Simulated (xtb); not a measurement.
# CH4BOS (SMILES CO[B]S) at GFN2-xTB

Aim: the vertical ionisation energy of CH4BOS at GFN2-xTB, from 2 runs. 

Program for the calculation: xtb 6.7.1.

## Step 1: The structure to begin with

The species is CH4BOS (8 atoms), meant as a doublet with charge 0. As SMILES, `CO[B]S`. The coordinates come from a GFN2-xTB relaxation. This is one conformer, not always the lowest.

Bond lengths: C1–O2 1.426 Å, O2–B3 1.301 Å, B3–S4 1.820 Å, C1–H5 1.089 Å, C1–H6 1.091 Å, C1–H7 1.093 Å, S4–H8 1.338 Å. Angles: C1–O2–B3 133.4°, O2–B3–S4 128.5°, O2–C1–H5 107.6°, O2–C1–H6 108.7°, O2–C1–H7 111.0°, B3–S4–H8 98.8°, H5–C1–H6 109.8°, H5–C1–H7 109.8°, H6–C1–H7 109.8°.

## Step 2: The charge distribution at GFN2-xTB

The input, detailed.inp:

```
$chrg 0
$spin 1
$cube
   step=0.35
$write
   density=true
   spin density=true
$end
```

The input, struc.xyz:

```xyz
8

C     -0.50504000     0.07856000    -0.92190000
O      0.70110000    -0.60282000    -0.58397000
B      1.36285000    -0.75273000     0.52626000
S      0.97537000    -0.08437000     2.17458000
H     -1.01747000    -0.51327000    -1.67936000
H     -0.25177000     1.05885000    -1.32804000
H     -1.14765000     0.19612000    -0.04539000
H     -0.11739000     0.61966000     1.85783000
```

Started as:

```bash
xtb --gfn2 --input detailed.inp -- struc.xyz | tee out.txt
```

Standard output:

```text
* xtb version 6.7.1
[...]
          :  # basis functions                  26          :
[...]
          :  # electrons                        23          :
[...]
          :  Hamiltonian                  GFN2-xTB          :
[...]
          :  net charge                          0          :
          :  unpaired electrons                  1          :
[...]
   *** convergence criteria satisfied after 12 iterations ***
[...]
         ::                     SUMMARY                     ::
         :::::::::::::::::::::::::::::::::::::::::::::::::::::
         :: total energy             -12.689100335760 Eh    ::
         :: gradient norm              0.000916191180 Eh/a0 ::
         :: HOMO-LUMO gap              2.952366282420 eV    ::
         ::.................................................::
         :: SCC energy               -12.784845172744 Eh    ::
         :: -> isotropic ES            0.038015346911 Eh    ::
         :: -> anisotropic ES          0.001347455238 Eh    ::
         :: -> anisotropic XC          0.001472083233 Eh    ::
         :: -> dispersion             -0.003880001417 Eh    ::
         :: repulsion energy           0.095744836983 Eh    ::
         :: add. restraining           0.000000000000 Eh    ::
         :: total charge               0.000000000000 e     ::
         :::::::::::::::::::::::::::::::::::::::::::::::::::::
[...]
        12        1.0000           -0.2987459              -8.1293 (HOMO)
        13                         -0.1902485              -5.1769 (LUMO)
[...]
     #   Z          covCN         q      C6AA      α(0)
     1   6 C        3.627     0.032    20.453     6.515
     2   8 O        1.638    -0.298    18.989     5.882
     3   5 B        1.692     0.315    35.234    12.509
     4  16 S        1.822    -0.362   156.928    21.085
     5   1 H        0.925     0.063     2.163     2.300
     6   1 H        0.924     0.057     2.237     2.339
     7   1 H        0.924     0.042     2.419     2.432
     8   1 H        0.922     0.152     1.381     1.838
[...]
molecular dipole:
                 x           y           z       tot (Debye)
 q only:       -0.556       0.200      -0.716
   full:       -0.908       0.357      -1.030       3.607
molecular quadrupole (traceless):
[...]
          | TOTAL ENERGY              -12.689100335760 Eh   |
          | GRADIENT NORM               0.000916191180 Eh/α |
          | HOMO-LUMO GAP               2.952366282420 eV   |
           -------------------------------------------------
[...]
```

Standard error:

```text
normal termination of xtb
```

It took 0.31 s on 1 thread of Intel Xeon 6975P-C (Granite Rapids), shared host.

Atomic charges (e):

| atom | Mulliken |
| --- | --- |
| C1 | +0.032 |
| O2 | -0.298 |
| B3 | +0.315 |
| S4 | -0.362 |
| H5 | +0.063 |
| H6 | +0.057 |
| H7 | +0.042 |
| H8 | +0.152 |

## Step 3: The singlet cation, same level

The input, .CHRG:

```
1
```

The input, .UHF:

```
0
```

The input, xtb.inp:

```
$cube
   step=0.4
$write
   density=true
   spin density=true
$end
```

The input, geom.xyz:

```xyz
8

C     -0.50504     0.07856    -0.92190
O      0.70110    -0.60282    -0.58397
B      1.36285    -0.75273     0.52626
S      0.97537    -0.08437     2.17458
H     -1.01747    -0.51327    -1.67936
H     -0.25177     1.05885    -1.32804
H     -1.14765     0.19612    -0.04539
H     -0.11739     0.61966     1.85783
```

Started as:

```bash
xtb geom.xyz --sp --gfn 2 -I xtb.inp -P 1 > xtb.out
```

Standard output:

```text
* xtb version 6.7.1
[...]
          :  # basis functions                  26          :
[...]
          :  # electrons                        22          :
[...]
          :  Hamiltonian                  GFN2-xTB          :
[...]
          :  net charge                          1          :
          :  unpaired electrons                  0          :
[...]
   *** convergence criteria satisfied after 13 iterations ***
[...]
         ::                     SUMMARY                     ::
         :::::::::::::::::::::::::::::::::::::::::::::::::::::
         :: total energy             -12.252629331472 Eh    ::
         :: gradient norm              0.110856699721 Eh/a0 ::
         :: HOMO-LUMO gap              1.331619924880 eV    ::
         ::.................................................::
         :: SCC energy               -12.348374168455 Eh    ::
         :: -> isotropic ES            0.140717442586 Eh    ::
         :: -> anisotropic ES         -0.003861138051 Eh    ::
         :: -> anisotropic XC          0.001414168698 Eh    ::
         :: -> dispersion             -0.003286167527 Eh    ::
         :: repulsion energy           0.095744836983 Eh    ::
         :: add. restraining           0.000000000000 Eh    ::
         :: total charge               1.000000000000 e     ::
         :::::::::::::::::::::::::::::::::::::::::::::::::::::
[...]
        11        2.0000           -0.6199480             -16.8696 (HOMO)
        12                         -0.5710119             -15.5380 (LUMO)
[...]
     #   Z          covCN         q      C6AA      α(0)
     1   6 C        3.627    -0.005    21.088     6.615
     2   8 O        1.638    -0.139    16.426     5.471
     3   5 B        1.692     0.470    31.372    11.803
     4  16 S        1.822     0.034   139.674    19.892
     5   1 H        0.925     0.155     1.357     1.822
     6   1 H        0.924     0.143     1.441     1.877
     7   1 H        0.924     0.107     1.720     2.051
     8   1 H        0.922     0.234     0.941     1.517
[...]
molecular dipole:
                 x           y           z       tot (Debye)
 q only:        0.443      -0.068       0.730
   full:        0.844      -0.427       0.325       2.542
molecular quadrupole (traceless):
[...]
          | TOTAL ENERGY              -12.252629331472 Eh   |
          | GRADIENT NORM               0.110856699721 Eh/α |
          | HOMO-LUMO GAP               1.331619924880 eV   |
           -------------------------------------------------
[...]
```

Standard error:

```text
normal termination of xtb
```

It took 0.18 s on 1 thread of Intel Xeon 6975P-C (Granite Rapids), shared host.

Atomic charges (e):

| atom | Mulliken |
| --- | --- |
| C1 | -0.004 |
| O2 | -0.139 |
| B3 | +0.470 |
| S4 | +0.034 |
| H5 | +0.155 |
| H6 | +0.143 |
| H7 | +0.107 |
| H8 | +0.234 |

## Step 4: What came out

At GFN2-xTB:

```
                                          quantity          value
                      doublet CH4BOS: total energy   -12.68910 Eh
                     doublet CH4BOS: dipole moment         3.61 D
       doublet CH4BOS: HOMO energy (partly filled)       -8.13 eV
                       doublet CH4BOS: LUMO energy       -5.18 eV
                 doublet CH4BOS: dispersion energy  -10.19 kJ/mol
    doublet CH4BOS: mean polarisability (D4 model)     54.9 bohr³
                      singlet cation: total energy   -12.25263 Eh
                       singlet cation: HOMO energy      -16.87 eV
                       singlet cation: LUMO energy      -15.54 eV
                     singlet cation: HOMO–LUMO gap        1.33 eV
                 singlet cation: dispersion energy   -8.63 kJ/mol
    singlet cation: mean polarisability (D4 model)     51.0 bohr³
vertical ionisation energy (to the singlet cation)      11.877 eV
```

Removing an electron at fixed nuclei costs 11.88 eV (274 kcal/mol). Only the singlet of the ionised species was computed; a triplet could lie lower. No empirical shift is applied, and without it xTB methods put this difference several eV too high. Mulliken charges (doublet CH4BOS) run from -0.36 on S4 to +0.31 on B3.
